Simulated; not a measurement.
**FeAs2: a single-point run**

Aim: a sound single-point run of FeAs2. The structure is shown as the input types it.

Program: an electronic-structure code. Level of theory: density functional or hybrid calculation with the settings of its input, plane waves (as first typed). These are calculated values, not measurements.

## Step 1: Starting point

Symmetry: Pnnm, No. 58, orthorhombic system. Conventional cell: a = 5.250 Å, b = 5.967 Å, c = 2.872 Å, α = 90.00°, β = 90.00°, γ = 90.00°. Fe (site symmetry 2/m) has 6 As at 2.36 Å in its first shell of neighbours. As (site symmetry m) is surrounded by 3 Fe at 2.36 Å and 1 As at 2.49 Å.

Coordinates:

```xyz
6
Lattice="5.2501 0.0000 0.0000 0.0000 5.9666 0.0000 0.0000 0.0000 2.8723" Properties=species:S:1:pos:R:3 pbc="T T T"
Fe    0.0000    0.0000    0.0000
Fe    2.6251    2.9833    1.4361
As    0.9380    2.1660    0.0000
As    4.3121    3.8005    0.0000
As    3.5631    0.8172    1.4361
As    1.6870    5.1493    1.4361
```

## Step 2: Running it

File input.yaml:

```yaml
crystal:
  lattice:
    - [5.2501302821, 0.0, 0.0]
    - [0.0, 5.9665710022, 0.0]
    - [0.0, 0.0, 2.8722845332]
  atoms:
    - { symbol: Fe, position: [0.0, 0.0, 0.0] }
    - { symbol: Fe, position: [0.5, 0.5, 0.5] }
    - { symbol: As, position: [0.1786703101, 0.3630306172, 0.0] }
    - { symbol: As, position: [0.8213296899, 0.6369693828, 0.0] }
    - { symbol: As, position: [0.6786703101, 0.1369693828, 0.5] }
    - { symbol: As, position: [0.3213296899, 0.8630306172, 0.5] }
kpoints:
  mp_grid: { grid: [4, 4, 6] }
hamiltonian:
  xc: pbe
scf:
  occupations: { method: fixed }
  n_extra_bands: 5
  max_iter: 50
output:
  forces: true
  stress: true
  eigenvalues: true
basis:
  ecutwfc: 80
```

Started as:

```console
$ dft run input.yaml --threads 4 --pin off --max-ram 4608MiB --backend cpu --events-out ev --progress --plain --runs-dir out
```

**Question.** How will this run end, and is anything wrong with its input?

The program finished normally, with warnings (band overlap at count, cutoff below recommended, metallic iterate). It gives a pressure of 132 GPa and a largest force of 15.8 eV/Å, which is large; a structure far from rest gives such values too, whatever the setting.

The suspect setting: basis.ecutwfc is 80. The cutoff lies far under what these potentials need. The potentials' recommended cutoff is 420 eV.

To check: delete basis.ecutwfc (the default then holds).

Cost: of two timed runs behind this (inputs of 6 atoms), the shorter needed 1.4 s of wall time and the longer 5.4 s, on 4 threads of Arm Neoverse N1. For example: PBE single point, 5.4 s. The hosts were shared with other jobs. The program was a development build.
